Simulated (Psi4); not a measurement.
**GeSiH6 (SMILES [SiH3][GeH3]): BLYP/cc-pVDZ**

Aim: the vertical singlet–triplet gap of GeSiH6 at BLYP/cc-pVDZ, from 2 runs. 

The calculation is run with Psi4 1.11.

5 further runs of the same task are left out: 4 that didn't finish, 1 set aside as unsound or not needed. Runs told in other sessions of the task aren't counted.

## (1) The molecule

The species is GeSiH6 (8 atoms), meant as a singlet with charge 0. SMILES: `[SiH3][GeH3]`. The shape is that of a PBE0-D4/def2-TZVP optimisation.

Bond lengths: Si1–Ge2 2.378 Å, Si1–H3 1.487 Å, Si1–H4 1.487 Å, Si1–H5 1.487 Å, Ge2–H6 1.538 Å, Ge2–H7 1.538 Å, Ge2–H8 1.538 Å. Some angles: Si1–Ge2–H6 110.6°, Si1–Ge2–H7 110.6°, Si1–Ge2–H8 110.6°, Ge2–Si1–H3 110.1°, Ge2–Si1–H4 110.1°, Ge2–Si1–H5 110.1°, H6–Ge2–H7 108.3°, H6–Ge2–H8 108.3°, H7–Ge2–H8 108.3°, H3–Si1–H4 108.8°.

## (2) Energy and gradient at BLYP/cc-pVDZ

calc.py reads:

```python
import psi4

psi4.set_memory(2200000000)
psi4.set_num_threads(1)
psi4.set_output_file('psi4.out', False)

mol = psi4.geometry("""
0 1
Si    -0.97642149     0.73037915    -1.90900133
Ge     1.00098793    -0.74417415     1.84701831
H     -3.58084203     1.61987323    -1.34340630
H     -1.11645019    -1.33868199    -3.80458561
H      0.49284057     2.86199022    -2.99975125
H      1.16992944     1.38630309     3.81611294
H      3.69309177    -1.68280111     1.28331301
H     -0.50890325    -2.94079180     3.00485351
units bohr
symmetry c1
no_reorient
no_com
""")

options = {'basis': 'cc-pVDZ', 'puream': True, 'e_convergence': 1e-09, 'd_convergence': 1e-08, 'scf_type': 'pk', 'dft_radial_points': 99, 'dft_spherical_points': 590}
psi4.set_options(options)

e_tot, wfn = psi4.gradient("blyp", return_wfn=True)
print('gradient / Eh bohr^-1')
print(e_tot.np.round(6))
print(f'energy = {wfn.energy():.10f} Eh')
```

Command:

```
$ python calc.py
```

psi4.out (excerpt; [...] marks lines left out):

```text
[...]
  Running in c1 symmetry.
[...]
  Nuclear repulsion =  172.848354235310609
[...]
  Multiplicity = 1
[...]
  Nalpha       = 26
  Nbeta        = 26
[...]
    Number of basis functions: 75
[...]
   @RKS iter   1: -2369.20110020776565   -2.57046e+00   1.62126e-02 DIIS/ADIIS
[...]
   @RKS iter  11: -2370.07629773962117   -2.72848e-12   1.12455e-09 DIIS
[...]
    Orbital Energies [Eh]
    ---------------------
    Doubly Occupied:
       1A   -397.216751     2A    -65.493712     3A    -49.222297
       4A    -43.847322     5A    -43.847164     6A    -43.847164
       7A     -5.977954     8A     -5.063731     9A     -4.196272
      10A     -4.196106    11A     -4.196106    12A     -3.482834
      13A     -3.482284    14A     -3.482283    15A     -1.102362
      16A     -1.102361    17A     -1.101316    18A     -1.099901
      19A     -1.099900    20A     -0.518558    21A     -0.457443
      22A     -0.316662    23A     -0.316642    24A     -0.291344
      25A     -0.291323    26A     -0.255928
[...]
  @RKS Final Energy: -2370.07629773962117
   => Energetics <=
    Nuclear Repulsion Energy =            172.8483542353106088
    One-Electron Energy =               -3642.7973832047682663
    Two-Electron Energy =                1201.9822703919692231
    DFT Exchange-Correlation Energy =    -102.1095391621325206
    Empirical Dispersion Energy =           0.0000000000000000
    VV10 Nonlocal Energy =                  0.0000000000000000
    Total Energy =                      -2370.0762977396211681
[...]
 Multipole Moments:
 ------------------------------------------------------------------------------------
     Multipole            Electronic (a.u.)      Nuclear  (a.u.)        Total (a.u.)
 ------------------------------------------------------------------------------------
 L = 1.  Multiply by 2.5417464519 to convert [e a0] to [Debye]
 Dipole X            :        -18.5297337           18.5113792           -0.0183545
 Dipole Y            :         13.6957651          -13.6823731            0.0133920
 Dipole Z            :        -32.3698518           32.3351036           -0.0347482
 Magnitude           :                                                    0.0415171
[...]
  -Total Gradient:
     Atom            X                  Y                   Z
    ------   -----------------  -----------------  -----------------
       1        0.000445694504    -0.000254908364     0.000708091474
       2       -0.000315067834     0.000236248538    -0.000515570300
       3        0.005987084837    -0.002101527466    -0.001018422798
       4        0.000441096974     0.004563143670     0.004505319584
       5       -0.003207982098    -0.004929756819     0.002730918726
       6       -0.000541909071    -0.004256234695    -0.004447665609
       7       -0.005726637864     0.002074634893     0.000776895564
       8        0.002917136534     0.004669163360    -0.002741148384
[...]
```

Standard output:

```text
gradient / Eh bohr^-1
[[ 0.000446 -0.000255  0.000708]
 [-0.000315  0.000236 -0.000516]
 [ 0.005987 -0.002102 -0.001018]
 [ 0.000441  0.004563  0.004505]
 [-0.003208 -0.00493   0.002731]
 [-0.000542 -0.004256 -0.004448]
 [-0.005727  0.002075  0.000777]
 [ 0.002917  0.004669 -0.002741]]
energy = -2370.0762977396 Eh
```

It took 37 s on 1 thread of Intel Xeon 6975P-C (Granite Rapids), shared host; peak memory 1.4 GiB.

## (3) The triplet: the energy at UBLYP/cc-pVDZ

job.in reads:

```
memory 2200 mb

molecule m {
  0 3
  Si
  Ge 1 r2
  H 1 r3 2 a3
  H 1 r4 3 a4 2 d4
  H 1 r5 4 a5 3 d5
  H 2 r6 1 a6 5 d6
  H 2 r7 6 a7 1 d7
  H 2 r8 6 a8 7 d8

  r2 = 2.377893
  r3 = 1.4868
  a3 = 110.09232
  r4 = 1.486777
  a4 = 108.82988
  d4 = 120.79651
  r5 = 1.486624
  a5 = 108.83762
  d5 = -118.46533
  r6 = 1.537786
  a6 = 110.57223
  d6 = 59.65326
  r7 = 1.537914
  a7 = 108.322
  d7 = 121.31611
  r8 = 1.537848
  a8 = 108.32378
  d8 = 117.29583
  symmetry c1
}

set {
  reference uks
  puream true
  e_convergence 1e-09
  d_convergence 1e-08
  scf_type pk
  dft_radial_points 99
  dft_spherical_points 590
  maxiter 100
}

E, wfn = energy("blyp/cc-pVDZ", return_wfn=True)
oeprop(wfn, "MAYER_INDICES", "MULLIKEN_CHARGES", "DIPOLE")
```

Command:

```
$ psi4 job.in job.out -n 1
```

job.out (excerpt; [...] marks lines left out):

```text
[...]
  Running in c1 symmetry.
[...]
  Nuclear repulsion =  172.848351549781398
[...]
  Multiplicity = 3
[...]
  Nalpha       = 27
  Nbeta        = 25
[...]
    Number of basis functions: 75
[...]
   @UKS iter   1: -2369.06535876504859   -2.43472e+00   1.54721e-02 ADIIS/DIIS
[...]
   @UKS iter  17: -2369.83598834997383   -3.18323e-12   3.98974e-09 DIIS
[...]
   @S^2 Observed:                2.002152323E+00
[...]
  @UKS Final Energy: -2369.83598834997383
   => Energetics <=
    Nuclear Repulsion Energy =            172.8483515497813983
    One-Electron Energy =               -3641.5658093912770710
    Two-Electron Energy =                1200.9688268499990045
    DFT Exchange-Correlation Energy =    -102.0873573584770782
    Empirical Dispersion Energy =           0.0000000000000000
    VV10 Nonlocal Energy =                  0.0000000000000000
    Total Energy =                      -2369.8359883499738316
  UHF NO Occupations:
  HONO-2 :   25  A 1.9994885
  HONO-1 :   26  A 1.0000000
[...]
 Multipole Moments:
 ------------------------------------------------------------------------------------
     Multipole            Electronic (a.u.)      Nuclear  (a.u.)        Total (a.u.)
 ------------------------------------------------------------------------------------
 L = 1.  Multiply by 2.5417464519 to convert [e a0] to [Debye]
 Dipole X            :         -0.0014887            0.0016931            0.0002044
 Dipole Y            :          0.0000304           -0.0000468           -0.0000164
 Dipole Z            :          9.2604544           -9.1976027            0.0628517
 Magnitude           :                                                    0.0628520
[...]
  Mulliken Charges: (a.u.)
   Center  Symbol    Alpha    Beta     Spin     Total
       1    SI     7.48524  6.52744  0.95781 -0.01268
       2    GE    16.21538 15.58221  0.63317  0.20241
       3     H     0.51856  0.49131  0.02724 -0.00987
       4     H     0.51900  0.49112  0.02788 -0.01012
       5     H     0.51900  0.49110  0.02790 -0.01010
       6     H     0.58119  0.47213  0.10906 -0.05333
       7     H     0.58025  0.47260  0.10765 -0.05285
       8     H     0.58139  0.47208  0.10931 -0.05347
   Total alpha = 27.00000, Total beta = 25.00000, Total charge =  0.00000
[...]
```

It took 23 s on 1 thread of Intel Xeon 6975P-C (Granite Rapids), shared host; peak memory 1.4 GiB.

## (4) What came out

At BLYP/cc-pVDZ:

| quantity | value |
| --- | --- |
| singlet: total energy | -2370.07630 Eh |
| singlet: dipole moment | 0.11 D |
| singlet: HOMO energy | -6.96 eV |
| singlet: LUMO energy | -0.08 eV |
| singlet: HOMO–LUMO gap | 6.88 eV |
| singlet: largest force on an atom | 0.333 eV/Å |
| triplet: total energy | -2369.83599 Eh |
| triplet: dipole moment | 0.16 D |
| triplet: HOMO energy (highest over α and β) | -0.97 eV |
| triplet: ⟨S²⟩ | 2.002 |
| vertical energy of the triplet above the singlet | 6.539 eV |

In words: At this shape the triplet lies 6.54 eV (631 kJ/mol) above the singlet. The largest force (singlet) is 0.33 eV/Å: the shape isn't a stationary point for this species at this level.
